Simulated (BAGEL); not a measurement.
# CH6B2O (SMILES BBOC): HF/STO-3G (density fitting with qzvpp-jkfit)

What is the vertical ionisation energy of CH6B2O at HF/STO-3G (density fitting with qzvpp-jkfit)? 

The calculation is run with BAGEL 1.2.2.

2 further runs of the same task are left out: 2 set aside as unsound or not needed.

### 1 The molecule

CH6B2O: 10 atoms, total charge 0, spin state singlet. As SMILES, `BBOC`. Geometry: relaxed at GFN2-xTB. This is one conformer, not always the lowest.

Bond lengths: B1–B2 1.660 Å, B2–O3 1.336 Å, O3–C4 1.404 Å, B1–H5 1.174 Å, B1–H6 1.174 Å, B2–H7 1.187 Å, C4–H8 1.093 Å, C4–H9 1.095 Å, C4–H10 1.093 Å. Some angles: B1–B2–O3 129.9°, B2–O3–C4 124.1°, B1–B2–H7 119.0°, O3–B2–H7 111.1°, B2–B1–H5 122.4°, B2–B1–H6 122.4°, O3–C4–H8 108.8°, O3–C4–H9 111.8°, O3–C4–H10 108.8°, H5–B1–H6 115.0°.

### 2 The energy at HF/STO-3G (density fitting with qzvpp-jkfit)

Contents of input.json:

```json
{ "bagel": [

{
  "title": "molecule",
  "basis": "sto-3g",
  "df_basis": "qzvpp-jkfit",
  "angstrom": true,
  "geometry": [
    { "atom": "B", "xyz": [   -0.997520,    1.247270,   -0.592310 ] },
    { "atom": "B", "xyz": [   -0.069760,   -0.035430,   -1.093030 ] },
    { "atom": "O", "xyz": [    0.651460,   -0.903180,   -0.377500 ] },
    { "atom": "C", "xyz": [    0.754190,   -0.876310,    1.022200 ] },
    { "atom": "H", "xyz": [   -0.571180,    2.337470,   -0.508830 ] },
    { "atom": "H", "xyz": [   -2.145500,    1.145610,   -0.371070 ] },
    { "atom": "H", "xyz": [    0.006530,   -0.270910,   -2.253580 ] },
    { "atom": "H", "xyz": [    0.394020,   -1.828390,    1.420500 ] },
    { "atom": "H", "xyz": [    0.171990,   -0.057600,    1.457310 ] },
    { "atom": "H", "xyz": [    1.805790,   -0.758520,    1.296310 ] }
  ]
},
{
  "title": "hf"
},
{
  "title": "print",
  "file": "orbitals.molden",
  "orbitals": true
}

]}
```

Started as:

```
$ BAGEL_NUM_THREADS=1 BAGEL input.json > input.out
```

Standard output:

```text
* using 1 threads per process

  ===============================================================
  ===============================================================

  *** Geometry ***

  { "atom" : "B", "xyz" : [     -1.885040,      2.356999,     -1.119304 ] },
  { "atom" : "B", "xyz" : [     -0.131827,     -0.066953,     -2.065527 ] },
  { "atom" : "O", "xyz" : [      1.231081,     -1.706763,     -0.713372 ] },
  { "atom" : "C", "xyz" : [      1.425213,     -1.655986,      1.931678 ] },
  { "atom" : "H", "xyz" : [     -1.079374,      4.417178,     -0.961549 ] },
  { "atom" : "H", "xyz" : [     -4.054407,      2.164889,     -0.701221 ] },
  { "atom" : "H", "xyz" : [      0.012340,     -0.511946,     -4.258649 ] },
  { "atom" : "H", "xyz" : [      0.744590,     -3.455156,      2.684356 ] },
  { "atom" : "H", "xyz" : [      0.325014,     -0.108848,      2.753917 ] },
  { "atom" : "H", "xyz" : [      3.412449,     -1.433395,      2.449671 ] },

  Number of auxiliary basis functions:      410

  Since a DF basis is specified, we compute 2- and 3-index integrals:
    o Being stored without compression. Storage requirement is 0.002 GB

  Number of basis functions:       26
  Number of electrons      :       30

    * METHOD: MOLECULE                             0.10

  *** RHF ***

  === Nuclear Repulsion ===
   100.8923637553

      * DIIS with orbital gradients will be used.

  === RHF iteration (sto-3g) ===
      0       -163.42326917          0.01693695           0.01
      1       -163.48790479          0.00546582           0.01
      2       -163.49376459          0.00138352           0.01
      3       -163.49429488          0.00015394           0.01
      4       -163.49430219          0.00004616           0.01
      5       -163.49430293          0.00001208           0.01
      6       -163.49430298          0.00000389           0.01
      7       -163.49430298          0.00000114           0.01
      8       -163.49430299          0.00000026           0.01
      9       -163.49430299          0.00000008           0.01
     10       -163.49430299          0.00000001           0.01
     11       -163.49430299          0.00000000           0.01
    * SCF iteration converged.

    * Permanent dipole moment:
           (   -0.032894,    -0.027232,    -0.611661) a.u.

    * METHOD: HF                                   0.12

    * METHOD: PRINT                                0.00

  ===============================================================
```

Wall time 0.38 s (1 thread of Arm Neoverse V2, shared host); peak memory 0.082 GiB.

### 3 The doublet cation, same level

Contents of input.json:

```json
{ "bagel" : [

{
  "title" : "molecule",
  "basis" : "sto-3g",
  "df_basis" : "qzvpp-jkfit",
  "angstrom" : "true",
  "geometry" : [
    { "atom" : "B", "xyz" : [   -0.997520,    1.247270,   -0.592310 ] },
    { "atom" : "B", "xyz" : [   -0.069760,   -0.035430,   -1.093030 ] },
    { "atom" : "O", "xyz" : [    0.651460,   -0.903180,   -0.377500 ] },
    { "atom" : "C", "xyz" : [    0.754190,   -0.876310,    1.022200 ] },
    { "atom" : "H", "xyz" : [   -0.571180,    2.337470,   -0.508830 ] },
    { "atom" : "H", "xyz" : [   -2.145500,    1.145610,   -0.371070 ] },
    { "atom" : "H", "xyz" : [    0.006530,   -0.270910,   -2.253580 ] },
    { "atom" : "H", "xyz" : [    0.394020,   -1.828390,    1.420500 ] },
    { "atom" : "H", "xyz" : [    0.171990,   -0.057600,    1.457310 ] },
    { "atom" : "H", "xyz" : [    1.805790,   -0.758520,    1.296310 ] }
  ]
},
{
  "title" : "uhf",
  "charge" : 1,
  "nopen" : 1
},
{
  "title" : "print",
  "file" : "orbitals.molden",
  "orbitals" : "true"
}

]}
```

Started as:

```
$ BAGEL_NUM_THREADS=1 BAGEL input.json > input.out
```

Standard output:

```text
* using 1 threads per process

  ===============================================================
  ===============================================================

  *** Geometry ***

  { "atom" : "B", "xyz" : [     -1.885040,      2.356999,     -1.119304 ] },
  { "atom" : "B", "xyz" : [     -0.131827,     -0.066953,     -2.065527 ] },
  { "atom" : "O", "xyz" : [      1.231081,     -1.706763,     -0.713372 ] },
  { "atom" : "C", "xyz" : [      1.425213,     -1.655986,      1.931678 ] },
  { "atom" : "H", "xyz" : [     -1.079374,      4.417178,     -0.961549 ] },
  { "atom" : "H", "xyz" : [     -4.054407,      2.164889,     -0.701221 ] },
  { "atom" : "H", "xyz" : [      0.012340,     -0.511946,     -4.258649 ] },
  { "atom" : "H", "xyz" : [      0.744590,     -3.455156,      2.684356 ] },
  { "atom" : "H", "xyz" : [      0.325014,     -0.108848,      2.753917 ] },
  { "atom" : "H", "xyz" : [      3.412449,     -1.433395,      2.449671 ] },

  Number of auxiliary basis functions:      410

  Since a DF basis is specified, we compute 2- and 3-index integrals:
    o Being stored without compression. Storage requirement is 0.002 GB

  Number of basis functions:       26
  Number of electrons      :       30

    * METHOD: MOLECULE                             0.10

  *** Open-shell HF ***

  === Nuclear Repulsion ===
   100.8923637553

      * DIIS with orbital gradients will be used.

  === UHF iteration (sto-3g) ===
      0       -163.07683173          0.03898244           0.01
      1       -163.16598846          0.01997128           0.01
      2       -163.17851634          0.01079590           0.01
      3       -163.18479900          0.00316808           0.01
      4       -163.18721817          0.00286877           0.01
      5       -163.18872866          0.00291649           0.01
      6       -163.18565878          0.00290636           0.01
      7       -163.16681982          0.01074038           0.01
      8       -163.17195820          0.00880681           0.01
      9       -163.18170979          0.00541530           0.01
     10       -163.18426094          0.00456073           0.01
     11       -163.18723962          0.00424677           0.01
     12       -163.17725840          0.00757320           0.01
     13       -163.15100571          0.02118077           0.01
     14       -163.15243841          0.01938662           0.01
     15       -163.17291528          0.00997512           0.01
     16       -163.19413160          0.00434986           0.01
     17       -163.17466866          0.00909094           0.01
     18       -163.16653294          0.01256431           0.01
     19       -163.17678554          0.00696272           0.01
     20       -163.15520763          0.01790720           0.01
     21       -163.15927634          0.01701935           0.01
     22       -163.18526218          0.00797513           0.01
     23       -163.18260809          0.00908181           0.01
     24       -163.18407657          0.00336892           0.01
     25       -163.19635261          0.00324304           0.01
     26       -163.17687981          0.00668842           0.01
     27       -163.18624285          0.00265087           0.01
     28       -163.12636951          0.02417339           0.01
     29       -163.17635542          0.00796410           0.01
     30       -163.18168953          0.00698959           0.01
     31       -163.18316751          0.00653018           0.01
     32       -163.18270433          0.00966122           0.01
     33       -163.18104847          0.00860818           0.01
     34       -163.20018592          0.00221150           0.01
     35       -163.20103011          0.00208359           0.01
     36       -163.20042324          0.00365603           0.01
     37       -163.19849548          0.00302671           0.01
     38       -163.20221206          0.00110457           0.01
     39       -163.20249195          0.00078456           0.01
     40       -163.20292860          0.00008056           0.01
     41       -163.20297802          0.00006176           0.01
     42       -163.20298207          0.00005144           0.01
     43       -163.20298313          0.00001183           0.01
     44       -163.20298313          0.00000392           0.01
     45       -163.20298317          0.00000237           0.01
     46       -163.20298318          0.00000119           0.01
     47       -163.20298318          0.00000102           0.01
     48       -163.20298318          0.00000100           0.01
     49       -163.20298318          0.00000096           0.01
     50       -163.20298318          0.00000089           0.01
     51       -163.20298319          0.00000068           0.01
     52       -163.20298319          0.00000039           0.01
     53       -163.20298319          0.00000026           0.01
     54       -163.20298319          0.00000018           0.01
     55       -163.20298319          0.00000010           0.01
     56       -163.20298319          0.00000004           0.01
     57       -163.20298319          0.00000003           0.01
     58       -163.20298319          0.00000002           0.01
     59       -163.20298319          0.00000002           0.01
     60       -163.20298319          0.00000002           0.01
     61       -163.20298319          0.00000002           0.01
     62       -163.20298319          0.00000002           0.01
     63       -163.20298319          0.00000001           0.01
     64       -163.20298319          0.00000001           0.01
    * SCF iteration converged.

    * S^2 (UHF) is 0.7629

    * Permanent dipole moment:
           (   -0.227131,     0.272173,    -0.249885) a.u.

    * METHOD: UHF                                  0.79

    * METHOD: PRINT                                0.00

  ===============================================================
```

It took 1.1 s on 1 thread of Arm Neoverse V2, shared host; peak memory 0.082 GiB.

### 4 Summary of results

At HF/STO-3G (density fitting with qzvpp-jkfit):

```
                                          quantity          value
                      singlet CH6B2O: total energy  -163.49430 Eh
                     singlet CH6B2O: dipole moment         1.56 D
                       singlet CH6B2O: HOMO energy       -9.22 eV
                       singlet CH6B2O: LUMO energy        6.58 eV
                     singlet CH6B2O: HOMO–LUMO gap       15.80 eV
                      doublet cation: total energy  -163.20298 Eh
                              doublet cation: ⟨S²⟩          0.763
vertical ionisation energy (to the doublet cation)       7.927 eV
```

**Reading.** Removing an electron at fixed nuclei costs 7.93 eV (183 kcal/mol). The negative HOMO energy of the first species, 9.22 eV, lies 1.29 eV above that difference. In a minimal basis such a difference can be off by several eV, whatever the method.
